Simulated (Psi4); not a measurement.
# [GaH2F2]− (SMILES [F][GaH2-][F]) at HSE06/def2-SVPD

Aim: the vertical ionisation energy of [GaH2F2]− at HSE06/def2-SVPD, from 2 runs. 

The results are computed with Psi4 1.11.

## (1) The system as given

[GaH2F2]−: 5 atoms, total charge -1, spin state singlet. SMILES: `[F][GaH2-][F]`. Geometry: a GFN2-xTB relaxation, a rough one for these elements and not checked as a minimum.

Bond lengths: F1–Ga2 1.795 Å, Ga2–F3 1.796 Å, Ga2–H4 1.555 Å, Ga2–H5 1.555 Å. Angles: F1–Ga2–F3 108.1°, F1–Ga2–H4 107.9°, F1–Ga2–H5 107.9°, F3–Ga2–H4 107.8°, F3–Ga2–H5 107.8°, H4–Ga2–H5 117.1°.

## (2) The energy at HSE06/def2-SVPD

The input, calc.dat:

```
memory 1.6 GB

molecule {
  -1 1
  F
  Ga 1 1.794985
  F 2 1.796153 1 108.05961
  H 2 1.554889 1 107.87913 3 -116.32182
  H 2 1.554951 4 117.10292 3 -121.67409
  symmetry c1
}

set globals {
  puream true
  e_convergence 1e-09
  d_convergence 1e-08
  scf_type pk
  dft_radial_points 99
  dft_spherical_points 590
}

energy_value, wavefunction = energy("hse06/def2-SVPD", return_wfn=True)
oeprop(wavefunction, "MULLIKEN_CHARGES", "WIBERG_LOWDIN_INDICES", "MAYER_INDICES", title="HSE06")
```

Run with:

```console
$ psi4 -i calc.dat -o calc.out -n 1
```

calc.out, cut to the lines that bear on the results:

```text
[...]
  Running in c1 symmetry.
[...]
  Nuclear repulsion =  207.522715312695794
[...]
  Multiplicity = 1
[...]
  Nalpha       = 26
  Nbeta        = 26
[...]
    Number of basis functions: 100
[...]
   @RKS iter   1: -2123.13848223282912   -1.73829e+00   2.65293e-02 DIIS/ADIIS
[...]
   @RKS iter  12: -2125.07213470747729   -1.81899e-12   3.51888e-09 DIIS
[...]
    Orbital Energies [Eh]
    ---------------------
    Doubly Occupied:
       1A   -372.640634     2A    -45.795938     3A    -40.514809
       4A    -40.514607     5A    -40.514427     6A    -24.500684
       7A    -24.500435     8A     -5.326452     9A     -3.593665
      10A     -3.593305    11A     -3.591337    12A     -0.904597
      13A     -0.900177    14A     -0.621087    15A     -0.620146
      16A     -0.617022    17A     -0.616743    18A     -0.615807
      19A     -0.277568    20A     -0.201019    21A     -0.188763
      22A     -0.188372    23A     -0.166512    24A     -0.160680
      25A     -0.134942    26A     -0.080996
[...]
  @RKS Final Energy: -2125.07213470747729
   => Energetics <=
    Nuclear Repulsion Energy =            207.5227153126957944
    One-Electron Energy =               -3390.2493998551681216
    Two-Electron Energy =                1131.4116407649801204
    DFT Exchange-Correlation Energy =     -73.7570909299853383
    Empirical Dispersion Energy =           0.0000000000000000
    VV10 Nonlocal Energy =                  0.0000000000000000
    Total Energy =                      -2125.0721347074772893
[...]
 Multipole Moments:
 ------------------------------------------------------------------------------------
     Multipole            Electronic (a.u.)      Nuclear  (a.u.)        Total (a.u.)
 ------------------------------------------------------------------------------------
 L = 1.  Multiply by 2.5417464519 to convert [e a0] to [Debye]
 Dipole X            :         -0.0005635            0.0002947           -0.0002688
 Dipole Y            :         -0.6848970            0.9678458            0.2829488
 Dipole Z            :         -0.5044662            0.7056923            0.2012261
 Magnitude           :                                                    0.3472060
[...]
  Mulliken Charges: (a.u.)
   Center  Symbol    Alpha    Beta     Spin     Total
       1     F     4.81914  4.81914  0.00000 -0.63829
       2    GA    15.34158 15.34158  0.00000  0.31685
       3     F     4.81930  4.81930  0.00000 -0.63860
       4     H     0.50999  0.50999  0.00000 -0.01997
       5     H     0.50999  0.50999  0.00000 -0.01998
   Total alpha = 26.00000, Total beta = 26.00000, Total charge = -1.00000
  Mayer Bond Indices:
[...]
```

Wall time 37 s (1 thread of Intel Xeon Platinum 8375C at 2.90GHz (Ice Lake), shared host); peak memory 0.86 GiB.

## (3) Doublet neutral GaH2F2

The input, calc.inp:

```
memory 1.6 GB

molecule system {
  0 2
  F
  Ga 1 1.794985
  F 2 1.796153 1 108.05961
  H 2 1.554889 1 107.87913 3 -116.32182
  H 2 1.554951 4 117.10292 3 -121.67409
  symmetry c1
  no_reorient
  no_com
}

set reference uks
set puream true
set e_convergence 1e-09
set d_convergence 1e-08
set scf_type pk
set dft_radial_points 99
set dft_spherical_points 590
set maxiter 200

E, wfn = energy('hse06/def2-SVPD', return_wfn=True)
```

Run with:

```console
$ psi4 -i calc.inp -o calc.out -n 1
```

calc.out, cut to the lines that bear on the results:

```text
[...]
  Running in c1 symmetry.
[...]
  Nuclear repulsion =  207.522715312695794
[...]
  Multiplicity = 2
[...]
  Nalpha       = 26
  Nbeta        = 25
[...]
    Number of basis functions: 100
[...]
   @UKS iter   1: -2123.11270355799070   -1.71252e+00   2.60517e-02 ADIIS/DIIS
[...]
   @UKS iter  15: -2124.89021659069385   -7.73070e-12   3.85251e-09 DIIS
[...]
   @S^2 Observed:                7.637334581E-01
[...]
    Orbital Energies [Eh]
    ---------------------
    Alpha Occupied:
       1A   -372.919914     2A    -46.075292     3A    -40.795285
       4A    -40.794222     5A    -40.792568     6A    -24.739810
       7A    -24.739718     8A     -5.604419     9A     -3.873913
      10A     -3.870367    11A     -3.867934    12A     -1.139602
      13A     -1.135633    14A     -0.903475    15A     -0.898595
      16A     -0.894769    17A     -0.892605    18A     -0.887095
      19A     -0.542477    20A     -0.445603    21A     -0.430853
      22A     -0.430172    23A     -0.404576    24A     -0.388652
      25A     -0.387379    26A     -0.377762
    Alpha Virtual:
[...]
  @UKS Final Energy: -2124.89021659069385
   => Energetics <=
    Nuclear Repulsion Energy =            207.5227153126957944
    One-Electron Energy =               -3376.9416770562202146
    Two-Electron Energy =                1118.0201539599593161
    DFT Exchange-Correlation Energy =     -73.4914088071285789
    Empirical Dispersion Energy =           0.0000000000000000
    VV10 Nonlocal Energy =                  0.0000000000000000
    Total Energy =                      -2124.8902165906938535
[...]
 Multipole Moments:
 ------------------------------------------------------------------------------------
     Multipole            Electronic (a.u.)      Nuclear  (a.u.)        Total (a.u.)
 ------------------------------------------------------------------------------------
 L = 1.  Multiply by 2.5417464519 to convert [e a0] to [Debye]
 Dipole X            :         -0.0000892            0.0002947            0.0002056
 Dipole Y            :          0.2253071            0.9678458            1.1931529
 Dipole Z            :          0.1586247            0.7056923            0.8643169
 Magnitude           :                                                    1.4733152
[...]
```

Run time: 60 s. Hardware: 1 thread of Intel Xeon Platinum 8375C at 2.90GHz (Ice Lake), shared host; peak memory 0.86 GiB.

## (4) Outcome

At HSE06/def2-SVPD:

| quantity | value |
| --- | --- |
| singlet [GaH2F2]−: total energy | -2125.07213 Eh |
| singlet [GaH2F2]−: HOMO energy | -2.20 eV |
| singlet [GaH2F2]−: LUMO energy | 4.05 eV |
| singlet [GaH2F2]−: HOMO–LUMO gap (to an unbound level, set by the basis) | 6.25 eV |
| doublet neutral GaH2F2: total energy | -2124.89022 Eh |
| doublet neutral GaH2F2: dipole moment | 3.74 D |
| doublet neutral GaH2F2: HOMO energy (highest over α and β) | -9.98 eV |
| doublet neutral GaH2F2: LUMO energy (lowest over α and β) | -7.68 eV |
| doublet neutral GaH2F2: ⟨S²⟩ | 0.764 |
| vertical detachment energy (to the doublet neutral) | 4.950 eV |

**Reading.** The vertical ionisation energy comes to 4.95 eV (478 kJ/mol). The negative HOMO energy of the first species, 2.20 eV, lies 2.75 eV below that difference. Mulliken charges (singlet [GaH2F2]−) run from -0.64 on F3 to +0.32 on Ga2; in a basis this large or diffuse they mean little.
